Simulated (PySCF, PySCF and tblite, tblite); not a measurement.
# C₄H₉FOS₂: a path driven as pyramidal inversion, and NMR exchange, part 2 of 2

PySCF and tblite. Atoms count from 0.

### 9 Shieldings, end: PBE0/pcSseg-1 in cyclohexane

What the job is given:

```
{"job": {"kind": "nmr", "xc": "PBE0", "basis": "pcSseg-1", "solvent": "cyclohexane", "pop": false}, "charge": 0, "multiplicity": 1}
C      2.198636    -0.236403    -0.435150
C      1.319479    -0.641131     0.727838
S     -0.190189     0.374627     0.931363
C      0.322503     1.943449     0.877702
S     -1.116496    -0.655237    -1.103056
O     -0.938994    -2.093253    -0.826553
C     -2.845080    -0.291222    -0.499771
F     -3.055139     1.050322    -0.451145
H      3.010543    -0.954028    -0.530841
H      2.634554     0.747923    -0.284448
H      1.629303    -0.239551    -1.362697
H      1.849658    -0.580376     1.677409
H      0.935074    -1.651662     0.586984
H      1.158219     2.241786     0.277125
H     -0.432845     2.673061     1.093602
H     -2.962504    -0.709340     0.502621
H     -3.555234    -0.733010    -1.202474
```

Log:

```text
coarse grid: 15344 points
cycle   1  E = -1128.1975409369  dE =  1.126e+00  |g| = 9.796e-01  |ddm| = 3.820e+00
cycle   2  E = -1127.1495062730  dE =  1.048e+00  |g| = 2.346e+00  |ddm| = 2.992e+00
cycle   3  E = -1128.3103284125  dE = -1.161e+00  |g| = 5.041e-01  |ddm| = 2.682e+00
cycle   4  E = -1128.3653760456  dE = -5.505e-02  |g| = 2.358e-01  |ddm| = 9.133e-01
cycle   5  E = -1128.3797609579  dE = -1.438e-02  |g| = 8.612e-02  |ddm| = 3.933e-01
cycle   6  E = -1128.3815955210  dE = -1.835e-03  |g| = 1.999e-02  |ddm| = 1.198e-01
cycle   7  E = -1128.3816952801  dE = -9.976e-05  |g| = 5.584e-03  |ddm| = 2.263e-02
cycle   8  E = -1128.3817018961  dE = -6.616e-06  |g| = 1.228e-03  |ddm| = 5.449e-03
final grid: 139488 points
cycle   9  E = -1128.4511011622  dE = -1.277e-05  |g| = 1.489e-02  |ddm| = 3.245e-02
cycle  10  E = -1128.4508842270  dE =  2.169e-04  |g| = 3.163e-02  |ddm| = 5.206e-02
cycle  11  E = -1128.4511473155  dE = -2.631e-04  |g| = 5.858e-03  |ddm| = 4.370e-02
cycle  12  E = -1128.4511566319  dE = -9.316e-06  |g| = 4.328e-04  |ddm| = 6.790e-03
cycle  13  E = -1128.4511566677  dE = -3.577e-08  |g| = 1.875e-04  |ddm| = 5.521e-04
cycle  14  E = -1128.4511566734  dE = -5.687e-09  |g| = 5.766e-05  |ddm| = 1.748e-04
cycle  15  E = -1128.4511566738  dE = -4.525e-10  |g| = 3.138e-05  |ddm| = 6.977e-05
converged SCF energy = -1128.4511566738

GIAO shielding tensors (ppm)
atom      isotropic    diamagn.    paramagn.     s11        s22        s33       span
  0 C      175.160     248.856     -73.696    159.569    177.826    188.085     28.516
  1 C      149.489     254.906    -105.417    123.469    149.951    175.047     51.577
  2 S      177.317    1056.385    -879.068   -156.878    186.471    502.359    659.237
  3 C      116.726     258.802    -142.076     58.697    111.644    179.837    121.140
  4 S       49.895    1055.508   -1005.613   -152.898     48.021    254.563    407.461
  5 O      204.221     399.760    -195.538    -70.384    239.262    443.786    514.170
  6 C       85.378     248.143    -162.765     51.198     71.612    133.325     82.127
  7 F      419.751     474.180     -54.429    376.697    396.187    486.371    109.674
  8 H       30.087      27.969       2.118     25.453     26.806     38.002     12.549
  9 H       29.711      30.163      -0.452     24.811     28.765     35.558     10.746
 10 H       30.153      30.872      -0.719     24.930     29.847     35.681     10.752
 11 H       29.005      30.313      -1.308     23.384     27.714     35.916     12.532
 12 H       27.538      32.234      -4.696     22.652     27.384     32.577      9.924
 13 H       27.738      32.747      -5.009     23.497     26.734     32.984      9.487
 14 H       27.906      31.344      -3.437     24.354     26.438     32.927      8.573
 15 H       26.200      29.856      -3.656     24.217     26.126     28.257      4.039
 16 H       25.711      27.565      -1.855     22.649     25.909     28.574      5.924
```

Run time: 100 s. Hardware: 1 thread of Intel Xeon at 2.50GHz, shared host; peak memory 1.1 GiB.

This run: HOMO -5.39 eV, LUMO -1.71 eV; dipole 1.94 D.

### 10 The path in numbers

What the job is given:

```
{"job": {"smiles": "CCSCS(=O)CF", "charge": 0, "mult": 1, "motion": "inversion", "what": "sulfoxide", "atoms": [4], "drives": [{"terms": [["t", [6, 3, 5, 4], 0.3333333333333333], ["t", [3, 5, 6, 4], 0.3333333333333333], ["t", [5, 6, 3, 4], 0.3333333333333333]], "neg": true, "n": 8}], "study": "path", "level": {"kind": "nmr", "xc": "PBE0", "basis": "pcSseg-1", "solvent": "cyclohexane"}, "fields": [100, 270, 500], "first": 0, "seed": 230, "kind": "path"}, "charge": 0, "multiplicity": 1}
C      2.398144    -0.211350    -0.367862
C      1.840309    -0.420465     1.025752
S      0.778249     0.950163     1.599941
C     -0.522655     0.953634     0.347087
S     -1.343581    -0.714433     0.200368
O     -0.678922    -1.379071    -0.918358
C     -2.896472    -0.024009    -0.597012
F     -3.548836     0.801899     0.262014
H      3.190986    -0.933074    -0.551788
H      2.809217     0.790688    -0.472888
H      1.624765    -0.367262    -1.115993
H      2.635407    -0.452224     1.770396
H      1.255600    -1.338540     1.085523
H     -0.121735     1.216988    -0.629872
H     -1.260716     1.674657     0.686767
H     -3.548874    -0.864893    -0.841600
H     -2.617884     0.535889    -1.492384
```

Log:

```text
stationary points (kcal/mol above the start)
  n  kind          group   xTB      DFT    lowest mode
  0  minimum      C1       0.00     0.00      27.0
  1  saddle       C1      41.13    49.05    -116.1
  2  minimum      C1      33.46    39.40      27.9

GFN2-xTB energies: T/K, barrier G, reaction G (kcal/mol), k forward, k back (1/s)
 150.00    38.97    31.82    5.3e-45        123
 200.00    38.95    31.73   1.13e-30   5.31e+04
 250.00    38.92    31.61    4.9e-22   2.09e+06
 298.15    38.88    31.47   1.96e-16   2.29e+07
 350.00    38.83    31.31   4.14e-12   1.47e+08
 400.00    38.77    31.14   5.45e-09   5.63e+08
 500.00    38.65    30.78   0.000133   3.78e+09

PBE0/pcSseg-1 + D3(BJ), IEF-PCM cyclohexane energies: T/K, barrier G, reaction G (kcal/mol), k forward, k back (1/s)
 150.00    46.88    37.76   1.54e-56      0.161
 200.00    46.87    37.67   2.53e-39        365
 250.00    46.84    37.55   5.87e-29    3.9e+04
 298.15    46.80    37.41   3.07e-22   8.13e+05
 350.00    46.75    37.25    4.7e-17   8.53e+06
 400.00    46.69    37.08   2.57e-13   4.67e+07
 500.00    46.57    36.72   4.61e-08   5.16e+08
```

Barriers by level (kcal/mol; entropies in cal/(mol K)). Zero-point and thermal terms come from xTB in every row. ΔG‡ leaves symmetry out; the rate counts one path; effective ΔG‡, where given, is the barrier that would give that rate by Eyring's equation alone:

| level | ΔE‡ | with zero-point | ΔH‡ | ΔS‡ | ΔG‡ (298 K) | ΔE of reaction | k at 298 K (1/s) | effective ΔG‡ |
| --- | --- | --- | --- | --- | --- | --- | --- | --- |
| GFN2-xTB | 41.13 | 38.94 | 39.11 | 0.7 | 38.88 | 33.46 | 2e-16 | 38.88 |
| PBE0/pcSseg-1 + D3(BJ), IEF-PCM cyclohexane | 49.05 | 46.85 | 47.02 | 0.7 | 46.80 | 39.40 | 3.1e-22 | 46.80 |

Sites that the driver pairs across this motion, and where their lines would merge (no couplings; faster rotations or exchange between molecules can average them sooner):

| nucleus | sites: shielding (ppm) | proton frequency (MHz) | spread (Hz) | coalescence (K) | lines at 298 K |
| --- | --- | --- | --- | --- | --- |
| 17O | O5: 284.7; O5 (end): 204.2 | 500 | 5457 | not given | – |
| 19F | F7: 413.0; F7 (end): 419.8 | 500 | 3192 | not given | – |
| 13C | C3: 124.4; C3 (end): 116.7 | 500 | 962 | not given | – |
| 13C | C1: 155.4; C1 (end): 149.5 | 500 | 737 | not given | – |
| 13C | C0: 171.5; C0 (end): 175.2 | 500 | 459 | not given | – |
| 1H | H16: 26.61; H16 (end): 25.71 | 500 | 452 | not given | – |
| 1H | H12: 28.27; H12 (end): 27.54 | 500 | 364 | not given | – |
| 1H | H15: 26.01; H15 (end): 26.20 | 500 | 94 | not given | – |

A dash: the driver gave no coalescence for this row (it judged the minor form too scarce).

Rows that set an atom against itself at the end compare its shielding in the two forms.

Lines of quadrupolar nuclei are broad, so their coalescence could hardly be seen.

### 11 What came out

What follows sums up all 2 parts.

```
                                             quantity                               value
barrier (PBE0/pcSseg-1 + D3(BJ), IEF-PCM cyclohexane)  ΔE‡ 49.0, ΔG‡(298 K) 46.8 kcal/mol
                                   barrier (GFN2-xTB)                   ΔE‡ 41.1 kcal/mol
                                        rate at 298 K                         3.1e-22 s⁻¹
                                      end of the path        39.4 kcal/mol from the start
              stages that failed or stayed incomplete                                   1
```

**Reading.** DFT puts the top 49.0 kcal/mol above the start (xTB: 41.1); the rate from the DFT barrier is 3.1e-22 s⁻¹ at 298 K. An error of 1.4 kcal/mol changes that rate tenfold. It was not proven that each saddle links the two ends. Bonds changed along the way.
